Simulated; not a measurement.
# CaRu: candidate structures, part 2 of 2

2 trial structures of CaRu are relaxed, then compared.

DFT PBE, scalar-relativistic, plane waves, PAW. The steps go on from the part before.

## 4. The relaxation (candidate A)


input.yaml reads:

```yaml
crystal:
  lattice:
    - [6.1087772794, 0.0, 0.0]
    - [-3.0543886397, 5.29035631, 0.0]
    - [0.0, 0.0, 4.4521774229]
  atoms:
    - { symbol: Ca, position: [0.5, 0.0, 0.0] }
    - { symbol: Ca, position: [0.5, 0.5, 0.0] }
    - { symbol: Ca, position: [0.0, 0.5, 0.0] }
    - { symbol: Ru, position: [0.0, 0.0, 0.0] }
    - { symbol: Ru, position: [0.3333333333, 0.6666666667, 0.5] }
    - { symbol: Ru, position: [0.6666666667, 0.3333333333, 0.5] }
basis:
  ecutwfc: 420
kpoints:
  mp_grid: { grid: [6, 6, 8] }
hamiltonian:
  xc: pbe
scf:
  occupations: { method: gaussian, width: 0.1 }
output:
  forces: true
  stress: true
  eigenvalues: true
relax:
  adjacent_minimum: "off"
  f_tol: 0.01
  max_steps: 80
  cell: { stress_tol: 0.05 }
```

On the command line:

```bash
$ dft run input.yaml --threads 1 --pin off --max-ram 2560MiB --backend cpu --events-out ev --progress --plain --runs-dir out
```

The program printed, cut to the lines that bear on the results:

```text
Warning: RAYON_NUM_THREADS=1 ignored (pool sized by the plan → 1); use --threads N
[...]
Pseudopotentials: kind: paw
Pseudopotential: Ca, paw, valence charge 10, recommended cutoff 420 eV (normal), Ca.paw
Pseudopotential: Ru, paw, valence charge 16, recommended cutoff 420 eV (normal), Ru.paw
Functional definition: PBE
[...]
Crystal: 6 atoms, lattice volume = 143.884 Å³
[...]
  cell:  # Å, volume = 144.4918 Å³
    - [6.136647280098382, 8.980852063087764e-34, 0.0]
    - [-3.068323640049191, 5.314492438629879, 0.0]
    - [0.0, 0.0, 4.430475019026102]
  atoms:
    - { symbol: Ca, position: [0.5, 7.141863124342129e-36, 0.0] }
    - { symbol: Ca, position: [0.5, 0.5, 0.0] }
    - { symbol: Ca, position: [0.0, 0.5, 0.0] }
    - { symbol: Ru, position: [4.202629053655776e-36, -3.855342040574073e-36, 0.0] }
    - { symbol: Ru, position: [0.33333333333333337, 0.6666666666666669, 0.5] }
    - { symbol: Ru, position: [0.6666666666666669, 0.3333333333333333, 0.5] }
```

Run time: 48 s. Hardware: 1 thread of Arm Neoverse V2, shared host; peak memory 0.48 GiB.

Step by step:

```csv
step,energy from step 1 (eV/cell),largest force component (eV/Å),pressure (GPa),volume (Å³)
1,0.0000,0.0000,0.02,143.88
2,-0.0011,0.0000,0.08,143.97
3,-0.0012,0.0000,-0.04,144.49
4,-0.0012,0.0000,-0.04,144.49
```

Step 1 is the start. Step 4 repeats the geometry before it on a plane-wave basis chosen anew for that cell, so its energy need not be comparable with the rows above.

|  | before | after | change |
| --- | --- | --- | --- |
| a (Å) | 6.109 | 6.137 | +0.5 % |
| b (Å) | 6.109 | 6.137 | +0.5 % |
| c (Å) | 4.452 | 4.430 | -0.5 % |
| volume (Å³/atom) | 23.98 | 24.08 | +0.4 % |
| shortest distance (Å) | 2.840 | 2.836 | -0.1 % |
| space group (0.01 Å) | P6/mmm | P6/mmm | same |

The run keeps the 24 symmetry operations of the start, so it could not have lowered the symmetry.

## 5. Candidate B: rock salt type (Fm-3m, No. 225)

It takes space group Fm-3m (No. 225, cubic). The conventional cell has a = 5.510 Å, b = 5.510 Å, c = 5.510 Å, α = 90.00°, β = 90.00°, γ = 90.00°. Ca (site symmetry m-3m) has 6 Ru at 2.76 Å as nearest neighbours. Ru (site symmetry m-3m) has 6 Ca at 2.76 Å as nearest neighbours.

```
Ca Ru
1.0
     0.00000    2.75501    2.75501
     2.75501    0.00000    2.75501
     2.75501    2.75501    0.00000
Ca Ru
1 1
Direct
  0.00000 0.00000 0.00000
  0.50000 0.50000 0.50000
```

## 6. A first look at the start (candidate B)

input.yaml reads:

```yaml
crystal:
  lattice:
    - [0.0, 2.7550102506, 2.7550102506]
    - [2.7550102506, 0.0, 2.7550102506]
    - [2.7550102506, 2.7550102506, 0.0]
  atoms:
    - { symbol: Ca, position: [0.0, 0.0, 0.0] }
    - { symbol: Ru, position: [0.5, 0.5, 0.5] }
basis:
  ecutwfc: 420
kpoints:
  mp_grid: { grid: [6, 6, 6] }
hamiltonian:
  xc: pbe
scf:
  occupations: { method: gaussian, width: 0.1 }
  lower_state_search: "off"
output:
  forces: true
  stress: true
  eigenvalues: true
```

On the command line:

```bash
$ dft run input.yaml --threads 1 --pin off --max-ram 2560MiB --backend cpu --events-out ev --progress --plain --runs-dir out
```

The program printed, cut to the lines that bear on the results:

```text
Warning: RAYON_NUM_THREADS=1 ignored (pool sized by the plan → 1); use --threads N
[...]
[... 4 set-up lines as earlier in the session ...]
[...]
Crystal: 2 atoms, lattice volume = 41.822 Å³
[...]
  atom   2  Ru     0.00000000    -0.00000000    -0.00000000
[...]
--- Stress (GPa, compression-positive) ---
        5.054501       0.000000      -0.000000
       -0.000000       5.054501      -0.000000
        0.000000      -0.000000       5.054501
  P = ⅓ Tr σ = 5.0545 GPa (50.545 kbar)
--- Band table (eV; the first three rows and the last of 16) ---
  k-point 0: bands = ["-59.3035", "-29.4013", "-29.4013", "-29.4013", "-27.4358", "-8.4854", "-8.4854", "-8.4854", "7.4662", "10.2766", "10.2766", "10.2906", "10.2906", "10.2906", "17.9762", "17.9762", "17.9762"]
[...]
```

Wall time 0.88 s (1 thread of Arm Neoverse V2, shared host); peak memory 0.27 GiB.

Read-out: pressure 5.1 GPa, largest force 0.00 eV/Å, gap on this mesh none (metal). Stress or forces are large, so a loose relaxation on a coarse mesh comes first.

## 7. Coarse relaxation (candidate B)

input.yaml: that of step 6 with these lines changed.

```diff
@@ -21 +21,6 @@
   eigenvalues: true
+relax:
+  adjacent_minimum: "off"
+  f_tol: 0.04
+  max_steps: 70
+  cell: { stress_tol: 0.4 }
```

On the command line:

```bash
$ dft run input.yaml --threads 1 --pin off --max-ram 2560MiB --backend cpu --events-out ev --progress --plain --runs-dir out
```

The program printed:

```text
Warning: RAYON_NUM_THREADS=1 ignored (pool sized by the plan → 1); use --threads N
[... 9 set-up lines as earlier in the session ...]
Crystal: 2 atoms, lattice volume = 41.822 Å³
Basis set: ecut = 420 eV, 869 PW (Γ), exchange–correlation on 54×54×54 points (8 copies of the dense FFT grid, shifted against one another)
Bands: 17, of which v1, the nominal top of the filled ones, is band 13 counted from 1 (12 counted from 0)
Symmetry: 48 space group operations
Space group: Fm-3m (ITA 225), of the structure as read, at distance tolerance 3.5e-5 Å
k-points: 16 of 216
[... 8 set-up lines as earlier in the session ...]
SCF iter   1: F=—  HF=-7693.116339 eV  |F-HF|=—  |Δ(HF+E_count)|=         —  Δρ=6.09e-3  dr2=3.91e-3  ethr=1.77e-3  ⟨swp⟩=5.7  Hψ=1558  notcnv=0
preconditioner: auto → Kerker (q_TF=auto, 2.521 Å⁻¹)  [metal: Δε(μ)=0.088 eV  Ē_g=11.309 eV  σ=0.100 eV  W_gap=0.47  n_scr=14 (ndim 8)  ℏωp=23.0 eV  f_vac=0.000  D(μ)=3.26/eV (n_scr^D=26)]
SCF iter   2: F=—  HF=-7693.117382 eV  |F-HF|=—  |Δ(HF+E_count)|=   1.04e-3  Δρ=3.94e-3  dr2=3.17e-3  ethr=1.50e-5  ⟨swp⟩=1.8  Hψ=474  notcnv=0
SCF iter   3: F=—  HF=-7693.117408 eV  |F-HF|=—  |Δ(HF+E_count)|=   2.59e-5  Δρ=1.56e-3  dr2=5.25e-4  ethr=1.22e-5  ⟨swp⟩=2.2  Hψ=354  notcnv=0
SCF iter   4: F=—  HF=-7693.117530 eV  |F-HF|=—  |Δ(HF+E_count)|=   1.21e-4  Δρ=5.51e-4  dr2=1.34e-4  ethr=2.02e-6  ⟨swp⟩=1.2  Hψ=314  notcnv=0
SCF iter   5: F=—  HF=-7693.117521 eV  |F-HF|=—  |Δ(HF+E_count)|=   8.68e-6  Δρ=7.05e-5  dr2=2.76e-6  ethr=5.15e-7  ⟨swp⟩=2.1  Hψ=352  notcnv=0
SCF iter   6: F=—  HF=-7693.117523 eV  |F-HF|=—  |Δ(HF+E_count)|=   2.49e-6  Δρ=3.60e-5  dr2=7.76e-7  ethr=1.06e-8  ⟨swp⟩=2.2  Hψ=407  notcnv=0
SCF iter   7: F=-7693.117523 eV  HF=-7693.117523 eV  |F-HF|=1.33e-9  |Δ(HF+E_count)|=   1.09e-7  Δρ=3.51e-6  dr2=4.55e-9  ethr=3.85e-10  ⟨swp⟩=3.0  Hψ=988  notcnv=0
SCF 1 converged in 7 iterations: F = -7693.117523 eV  dr2 = 4.55e-9
relax step   1: F+E_penalty+E_count = -7693.11752335 eV  Δ(F+E_penalty+E_count) = +0.000e0 eV  max|allowed force component| = 2.172e-28 eV/Å  Δτ_max = 0.0000 Å  P = +5.055 GPa  Ω = 41.822 Å³  (7 SCF iters, dr2 threshold 1.00e-7 eV, accepted)
Crystal: 2 atoms, lattice volume = 46.489 Å³
Basis set: ecut = 420 eV, 893 PW (Γ), exchange–correlation on 54×54×54 points (8 copies of the dense FFT grid, shifted against one another)
[... 2 set-up lines as earlier in the session ...]
iter 1 solved again at ethr=6.44e-4 eV; its pass at ethr=3.10e-3 eV (dr2=1.68e-1 eV) is discarded
SCF iter   1: F=—  HF=-7693.196697 eV  |F-HF|=—  |Δ(HF+E_count)|=         —  Δρ=1.40e-2  dr2=1.71e-1  ethr=6.44e-4  ⟨swp⟩=1.0  Hψ=1598  notcnv=0
preconditioner: auto → Kerker (q_TF=auto, 2.476 Å⁻¹)  [metal: Δε(μ)=0.067 eV  Ē_g=11.059 eV  σ=0.100 eV  W_gap=0.36  n_scr=14 (ndim 8)  ℏωp=21.8 eV  f_vac=0.000  D(μ)=3.97/eV (n_scr^D=58)]
SCF iter   2: F=—  HF=-7693.173392 eV  |F-HF|=—  |Δ(HF+E_count)|=   2.33e-2  Δρ=5.57e-3  dr2=3.07e-2  ethr=6.44e-4  ⟨swp⟩=2.0  Hψ=342  notcnv=0
SCF iter   3: F=—  HF=-7693.168096 eV  |F-HF|=—  |Δ(HF+E_count)|=   5.30e-3  Δρ=1.39e-3  dr2=1.19e-3  ethr=1.18e-4  ⟨swp⟩=2.0  Hψ=327  notcnv=0
SCF iter   4: F=—  HF=-7693.167776 eV  |F-HF|=—  |Δ(HF+E_count)|=   3.20e-4  Δρ=3.08e-4  dr2=3.65e-5  ethr=4.57e-6  ⟨swp⟩=2.6  Hψ=479  notcnv=0
SCF iter   5: F=—  HF=-7693.167777 eV  |F-HF|=—  |Δ(HF+E_count)|=   7.81e-7  Δρ=7.52e-5  dr2=3.05e-6  ethr=1.40e-7  ⟨swp⟩=2.4  Hψ=416  notcnv=0
SCF iter   6: F=—  HF=-7693.167777 eV  |F-HF|=—  |Δ(HF+E_count)|=   2.10e-7  Δρ=3.11e-5  dr2=6.37e-7  ethr=1.17e-8  ⟨swp⟩=2.4  Hψ=410  notcnv=0
SCF iter   7: F=-7693.167777 eV  HF=-7693.167777 eV  |F-HF|=2.76e-9  |Δ(HF+E_count)|=   3.67e-8  Δρ=6.48e-6  dr2=2.09e-8  ethr=7.69e-10  ⟨swp⟩=4.4  Hψ=906  notcnv=0
SCF 2 converged in 7 iterations: F = -7693.167777 eV  dr2 = 2.09e-8
relax step   2: F+E_penalty+E_count = -7693.16777687 eV  Δ(F+E_penalty+E_count) = -5.025e-2 eV  max|allowed force component| = 3.399e-29 eV/Å  Δτ_max = 0.0000 Å  P = -1.042 GPa  Ω = 46.489 Å³  energy of the carried Pulay correction = -5.965e-4 eV  (7 SCF iters, dr2 threshold 2.00e-7 eV, accepted)
Crystal: 2 atoms, lattice volume = 45.619 Å³
iter 1 solved again at ethr=2.21e-5 eV; its pass at ethr=3.10e-3 eV (dr2=5.76e-3 eV) is discarded
SCF iter   1: F=—  HF=-7693.172005 eV  |F-HF|=—  |Δ(HF+E_count)|=         —  Δρ=2.52e-3  dr2=5.40e-3  ethr=2.21e-5  ⟨swp⟩=1.4  Hψ=1591  notcnv=0
preconditioner: auto → Kerker (q_TF=auto, 2.484 Å⁻¹)  [metal: Δε(μ)=0.074 eV  Ē_g=11.121 eV  σ=0.100 eV  W_gap=0.40  n_scr=14 (ndim 8)  ℏωp=22.0 eV  f_vac=0.000  D(μ)=3.69/eV (n_scr^D=50)]
SCF iter   2: F=—  HF=-7693.171265 eV  |F-HF|=—  |Δ(HF+E_count)|=   7.40e-4  Δρ=9.84e-4  dr2=9.30e-4  ethr=2.08e-5  ⟨swp⟩=1.4  Hψ=280  notcnv=0
SCF iter   3: F=—  HF=-7693.171106 eV  |F-HF|=—  |Δ(HF+E_count)|=   1.59e-4  Δρ=2.46e-4  dr2=3.52e-5  ethr=3.58e-6  ⟨swp⟩=2.0  Hψ=314  notcnv=0
SCF iter   4: F=—  HF=-7693.171096 eV  |F-HF|=—  |Δ(HF+E_count)|=   9.72e-6  Δρ=4.76e-5  dr2=8.84e-7  ethr=1.35e-7  ⟨swp⟩=2.8  Hψ=486  notcnv=0
iter 5 did not close the SCF: its close was put off for the readings that it lacked (scf_convergence_deferred on its scf_iter line)
SCF iter   5: F=-7693.171096 eV  HF=-7693.171096 eV  |F-HF|=8.74e-9  |Δ(HF+E_count)|=   7.47e-8  Δρ=9.05e-6  dr2=5.10e-8  ethr=3.40e-9  ⟨swp⟩=2.5  Hψ=412  notcnv=0
SCF iter   6: F=-7693.171096 eV  HF=-7693.171096 eV  |F-HF|=7.09e-9  |Δ(HF+E_count)|=  3.57e-10  Δρ=4.47e-6  dr2=1.38e-8  ethr=1.96e-10  ⟨swp⟩=2.1  Hψ=907  notcnv=0
SCF 3 converged in 6 iterations: F = -7693.171096 eV  dr2 = 1.38e-8
relax step   3: F+E_penalty+E_count = -7693.17109631 eV  Δ(F+E_penalty+E_count) = -3.319e-3 eV  max|allowed force component| = 2.521e-29 eV/Å  Δτ_max = 0.0000 Å  P = -0.128 GPa  Ω = 45.619 Å³  energy of the carried Pulay correction = -4.902e-4 eV  (6 SCF iters, dr2 threshold 2.00e-7 eV, accepted)
Initial wavefunctions: pseudopotential atomic-orbital guess (no wavefunctions were taken with the density)
iter 1 solved again at ethr=4.33e-6 eV; its pass at ethr=3.10e-3 eV (dr2=1.13e-3 eV) is discarded
SCF iter   1: F=—  HF=-7693.171425 eV  |F-HF|=—  |Δ(HF+E_count)|=         —  Δρ=2.04e-4  dr2=9.45e-7  ethr=4.33e-6  ⟨swp⟩=2.4  Hψ=2077  notcnv=0
eigensolver tolerance schedule: the retry pair's looser diagonalisation over-reported the residual by 1190.09 of it (diagonalisation noise at an unbounded share of the residual, at the tolerance the schedule requests for it); recorded, not acted on — ethr = c·dr2/N_el stays at c = 1.0e-1
preconditioner: auto → Kerker (q_TF=auto, 2.484 Å⁻¹)  [metal: Δε(μ)=0.074 eV  Ē_g=11.117 eV  σ=0.100 eV  W_gap=0.40  n_scr=14 (ndim 8)  ℏωp=22.0 eV  f_vac=0.000  D(μ)=3.72/eV (n_scr^D=58)]
SCF iter   2: F=—  HF=-7693.171481 eV  |F-HF|=—  |Δ(HF+E_count)|=   5.59e-5  Δρ=1.04e-4  dr2=2.43e-7  ethr=3.63e-9  ⟨swp⟩=2.1  Hψ=405  notcnv=0
SCF iter   3: F=—  HF=-7693.171501 eV  |F-HF|=—  |Δ(HF+E_count)|=   2.03e-5  Δρ=2.83e-6  dr2=2.17e-9  ethr=9.33e-10  ⟨swp⟩=2.8  Hψ=440  notcnv=0
iter 4 did not close the SCF: its close was put off for the readings that it lacked (scf_convergence_deferred on its scf_iter line)
SCF iter   4: F=-7693.171501 eV  HF=-7693.171501 eV  |F-HF|=2.11e-10  |Δ(HF+E_count)|=  9.65e-10  Δρ=9.24e-7  dr2=4.11e-10  ethr=8.34e-12  ⟨swp⟩=2.0  Hψ=351  notcnv=0
iter 5 did not close the SCF: its close was put off for the readings that it lacked (scf_convergence_deferred on its scf_iter line)
SCF iter   5: F=-7693.171501 eV  HF=-7693.171501 eV  |F-HF|=1.82e-12  |Δ(HF+E_count)|=  3.09e-11  Δρ=2.65e-7  dr2=3.60e-11  ethr=1.58e-12  ⟨swp⟩=2.2  Hψ=361  notcnv=0
SCF iter   6: F=-7693.171501 eV  HF=-7693.171501 eV  |F-HF|=2.73e-12  |Δ(HF+E_count)|=  8.19e-12  Δρ=1.01e-7  dr2=6.88e-12  ethr=1.00e-12  ⟨swp⟩=2.0  Hψ=726  notcnv=0
SCF 4 converged in 6 iterations: F = -7693.171501 eV  dr2 = 6.88e-12
relax step   4: F+E_penalty+E_count = -7693.17150093 eV  Δ(F+E_penalty+E_count) = -4.046e-4 eV  max|allowed force component| = 1.433e-29 eV/Å  Δτ_max = 0.0000 Å  P = -0.128 GPa  Ω = 45.619 Å³  stress off target by 1.28e-1 GPa  SCF on the basis re-selected at this cell (its energy is not comparable with the rows above)  (6 SCF iters)
basis re-selected at this cell: Δ(F+E_penalty+E_count) = -4.046e-4 eV, ΔP = +0.000 GPa vs the last step (what re-selecting the basis moved, of the pressure what is left beyond the Pulay correction that the steps carried, after the strain that the cell walked since its last selection, with what the two solves' SCF thresholds leave and, on support functions, any second-order correction that the steps lacked; it is no measure of the basis error at this ecutwfc). This SCF's stress stands 1.28e-1 GPa from its target on what of the cell is left free (relax.cell.stress_tol is 4.00e-1 GPa) and its largest allowed force component is 1.43e-29 eV/Å (relax.f_tol is 4.00e-2 eV/Å): within both
SCF converged after 6 iterations
Free energy (F): -7693.171501 eV
Harris-Foulkes:  -7693.171501 eV  (|F-HF|=2.73e-12)
Internal energy: -7693.152924 eV  (E = F + TS)
E sigma→0 (E₀):  -7693.162212 eV
Entropy (-TS):   -0.018577 eV (-9.289 meV/atom)
Fermi energy:    10.532133 eV
--- Per-component energies (eV) ---
  E_band       = -327.754777
  E_kinetic    = 800.032558
  E_local      = -2645.147377  (includes V_loc(G=0)·N_el)
  E_nonlocal   = 413.478438
  E_hartree    = 901.569366
  E_xc         = -326.433884
  E_vxc        = -408.420539  (∫ρ·V_xc dr)
  E_paw        = -4322.136718  (= ΣΔE_a)
  E_vpaw       = -290.836291  (= ΣTr[D̂ρ^β])
  E_aug_tail   = -0.000175  (compensation charges beyond the density's cutoff)
  E_ewald      = -2514.515132
  E_smearing   = -0.018577  (= −TS)
  E_closure    = -0.000000  (closes the sum)
  Σ components = -7693.171501   (vs F -7693.171501, Δ=0.00e0)
--- Forces (eV/Å), atoms counted from 1 ---
  atom   1  Ca     0.00000000    -0.00000000    -0.00000000
  atom   2  Ru     0.00000000     0.00000000     0.00000000
  max |Σ_I F_I| component: 3.02e-29 eV/Å
--- Stress (GPa, compression-positive) ---
       -0.128272       0.000000      -0.000000
       -0.000000      -0.128272       0.000000
       -0.000000      -0.000000      -0.128272
  P = ⅓ Tr σ = -0.1283 GPa (-1.283 kbar)
--- Band table (eV; the first three rows and the last of 16) ---
  k-point 0: bands = ["-60.5224", "-30.6084", "-30.6084", "-30.6084", "-28.8945", "-9.9357", "-9.9357", "-9.9357", "6.3689", "9.2382", "9.2382", "9.2679", "9.2679", "9.2679", "16.3732", "16.3732", "16.3732"]
  k-point 1: bands = ["-60.5223", "-30.6173", "-30.6088", "-30.6088", "-28.8843", "-9.9753", "-9.9469", "-9.9469", "6.8592", "9.2357", "9.3987", "9.3987", "9.5010", "9.5010", "15.5255", "16.0298", "16.0298"]
  k-point 2: bands = ["-60.5220", "-30.6348", "-30.6096", "-30.6096", "-28.8641", "-10.0531", "-9.9692", "-9.9692", "8.0892", "9.3444", "9.7271", "9.7271", "10.1238", "10.1238", "13.6105", "14.6733", "14.6733"]
  k-point 15: bands = ["-60.5217", "-30.6190", "-30.6189", "-30.6154", "-28.8730", "-10.0363", "-10.0020", "-10.0002", "8.7133", "9.3049", "9.7675", "10.0006", "10.7246", "10.8590", "12.7124", "14.3483", "14.4188"]
--- Relaxed structure (3 steps of the walk, 3 accepted, 1 SCFs on fresh bases) ---
  F+E_penalty+E_count = -7693.17150093 eV   max|allowed force component| = 1.433e-29 eV/Å   (the final SCF, on the basis selected at the relaxed cell)
  cell:  # Å, volume = 45.6191 Å³
    - [5.095372032895588e-35, 2.8359964333724976, 2.8359964333724976]
    - [2.8359964333724976, 3.439376122204522e-34, 2.8359964333724976]
    - [2.8359964333724976, 2.8359964333724976, -1.1464587074015083e-34]
  atoms:
    - { symbol: Ca, position: [-4.380804384374886e-33, 4.380804384374908e-33, 2.7030495137631286e-33] }
    - { symbol: Ru, position: [0.5, 0.5, 0.5] }
```

Wall time 3.8 s (1 thread of Arm Neoverse V2, shared host); peak memory 0.29 GiB.

Relaxation path:

```
step  energy from step 1 (eV/cell)  largest force component (eV/Å)  pressure (GPa)  volume (Å³)
   1                        0.0000                          0.0000            5.05        41.82
   2                       -0.0503                          0.0000           -1.04        46.49
   3                       -0.0536                          0.0000           -0.13        45.62
   4                       -0.0540                          0.0000           -0.13        45.62
```

Step 1 is the start. Step 4 repeats the geometry before it on a plane-wave basis chosen anew for that cell, so its energy need not be comparable with the rows above.

Lengths and angles in the start's conventional setting:

|  | before | after | change |
| --- | --- | --- | --- |
| a (Å) | 5.510 | 5.672 | +2.9 % |
| b (Å) | 5.510 | 5.672 | +2.9 % |
| c (Å) | 5.510 | 5.672 | +2.9 % |
| volume (Å³/atom) | 20.91 | 22.81 | +9.1 % |
| shortest distance (Å) | 2.755 | 2.836 | +2.9 % |
| space group (0.01 Å) | Fm-3m | Fm-3m | same |

The run keeps the 48 symmetry operations of the start, so it could not have lowered the symmetry.

## 8. Relaxing cell and atoms (candidate B)

input.yaml reads:

```yaml
crystal:
  lattice:
    - [0.0, 2.8359964334, 2.8359964334]
    - [2.8359964334, 0.0, 2.8359964334]
    - [2.8359964334, 2.8359964334, 0.0]
  atoms:
    - { symbol: Ca, position: [0.0, 0.0, 0.0] }
    - { symbol: Ru, position: [0.5, 0.5, 0.5] }
basis:
  ecutwfc: 420
kpoints:
  mp_grid: { grid: [16, 16, 16] }
hamiltonian:
  xc: pbe
scf:
  occupations: { method: gaussian, width: 0.1 }
output:
  forces: true
  stress: true
  eigenvalues: true
relax:
  adjacent_minimum: "off"
  f_tol: 0.01
  max_steps: 80
  cell: { stress_tol: 0.05 }
```

On the command line:

```bash
$ dft run input.yaml --threads 1 --pin off --max-ram 2560MiB --backend cpu --events-out ev --progress --plain --runs-dir out
```

The program printed, cut to the lines that bear on the results:

```text
Warning: RAYON_NUM_THREADS=1 ignored (pool sized by the plan → 1); use --threads N
[...]
[... 4 set-up lines as earlier in the session ...]
[...]
Crystal: 2 atoms, lattice volume = 45.619 Å³
[...]
--- Relaxed structure (1 steps of the walk, 1 accepted, 1 SCFs on fresh bases) ---
  F+E_penalty+E_count = -7693.14902635 eV   max|allowed force component| = 3.925e-29 eV/Å   (the final SCF, on the basis selected at the relaxed cell)
  cell:  # Å, volume = 45.6191 Å³
    - [0.0, 2.8359964334, 2.8359964334]
    - [2.8359964334, 0.0, 2.8359964334]
    - [2.8359964334, 2.8359964334, 0.0]
  atoms:
    - { symbol: Ca, position: [0.0, 0.0, 0.0] }
    - { symbol: Ru, position: [0.5, 0.5, 0.5] }
```

Wall time 12 s (1 thread of Arm Neoverse V2, shared host); peak memory 0.39 GiB.

The steps of the relaxation:

| step | energy from step 1 (eV/cell) | largest force component (eV/Å) | pressure (GPa) | volume (Å³) |
| --- | --- | --- | --- | --- |
| 1 | 0.0000 | 0.0000 | 0.01 | 45.62 |
| 2 | 0.0000 | 0.0000 | 0.01 | 45.62 |

Step 1 is the start. Step 2 repeats the geometry before it on a plane-wave basis chosen anew for that cell, so its energy need not be comparable with the rows above.

Lengths and angles in the start's conventional setting:

|  | before | after | change |
| --- | --- | --- | --- |
| a (Å) | 5.672 | 5.672 | 0.0 % |
| b (Å) | 5.672 | 5.672 | 0.0 % |
| c (Å) | 5.672 | 5.672 | 0.0 % |
| volume (Å³/atom) | 22.81 | 22.81 | 0.0 % |
| shortest distance (Å) | 2.836 | 2.836 | 0.0 % |
| space group (0.01 Å) | Fm-3m | Fm-3m | same |

Forces and stress were held to the start's 48 operations: a distortion of lower symmetry was not tested.

## 9. What came out

What follows sums up all 2 parts.

Formation energies count from the elements, computed with the same settings in runs not shown here.

```
candidate                            start  space group at the end  atoms  volume (Å³/atom)  energy above the lowest (meV/atom)  gap on the mesh (eV)  formation energy (eV/atom)
        B  rock salt type (Fm-3m, No. 225)                   Fm-3m      2             22.81                                 0.0                  0.00                      +1.207
        A      CoSn type (P6/mmm, No. 191)                  P6/mmm      6             24.08                               246.5                  0.00                      +1.454
```

**Reading.** The lowest is B, in Fm-3m; A follows 247 meV/atom higher. The ranking holds among these candidates alone. The lowest formation energy here, +1.21 eV/atom, is positive, so the elements lie lower than the structures tried; another structure of the compound can lie lower.
